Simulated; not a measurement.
# Ba2LaSbO6: the cost of one run

Method: DFT PBE, scalar-relativistic, plane waves, PAW.

**1. The structure to begin with**

The cell holds 21 atoms (Ba4La2O13Sb2): a = 6.185 Å, b = 6.185 Å, c = 10.590 Å, α = 73.02°, β = 73.02°, γ = 60.00°.

The coordinates of this cell stand in the input of its own run.

The host was relaxed before at PBE: a = 6.185 Å, b = 6.185 Å, c = 14.954 Å, α = 90.00°, β = 90.00°, γ = 120.00° (conventional cell), 16.513 Å³/atom.

Places, in fractions of the supercell: O as an interstitial at (0.679, 0.786, 0.286). Its neighbours start displaced at random by about 0.05 Å.

**2. Band edges of the host over the zone**

The input, input.yaml:

```yaml
crystal:
  lattice:
    - [3.0924608884, 1.7854331264, 4.9846884693]
    - [-3.0924608884, 1.7854331264, 4.9846884693]
    - [0.0, -3.5708662527, 4.9846884693]
  atoms:
    - { symbol: Ba, position: [0.2522616185, 0.2522616185, 0.2522616185] }
    - { symbol: Ba, position: [0.7477383815, 0.7477383815, 0.7477383815] }
    - { symbol: La, position: [0.0, 0.0, 0.0] }
    - { symbol: O, position: [0.2743538776, 0.6768620854, 0.7829328611] }
    - { symbol: O, position: [0.2170671389, 0.7256461224, 0.3231379146] }
    - { symbol: O, position: [0.6768620854, 0.7829328611, 0.2743538776] }
    - { symbol: O, position: [0.3231379146, 0.2170671389, 0.7256461224] }
    - { symbol: O, position: [0.7829328611, 0.2743538776, 0.6768620854] }
    - { symbol: O, position: [0.7256461224, 0.3231379146, 0.2170671389] }
    - { symbol: Sb, position: [0.5, 0.5, 0.5] }
basis:
  ecutwfc: 420
  xc_grid: 2
kpoints:
  mp_grid: { grid: [6, 6, 6] }
  band_path: { path: [VBM, CBM], npoints: 2 }
hamiltonian:
  xc: pbe
scf:
  occupations: { method: gaussian, width: 0.02 }
output:
  forces: true
  stress: true
  eigenvalues: true
```

The run is started by

```sh
$ dft run input.yaml --threads 8 --pin off --max-ram 14336MiB --backend cpu --events-out ev --progress --plain --runs-dir out
```

**Question.** How long does this run take on 8 threads of Intel Xeon at 2.50GHz (Skylake/Cascade Lake), shared host, and how much memory does it need?

About 45 s, with a peak of 0.94 GiB.
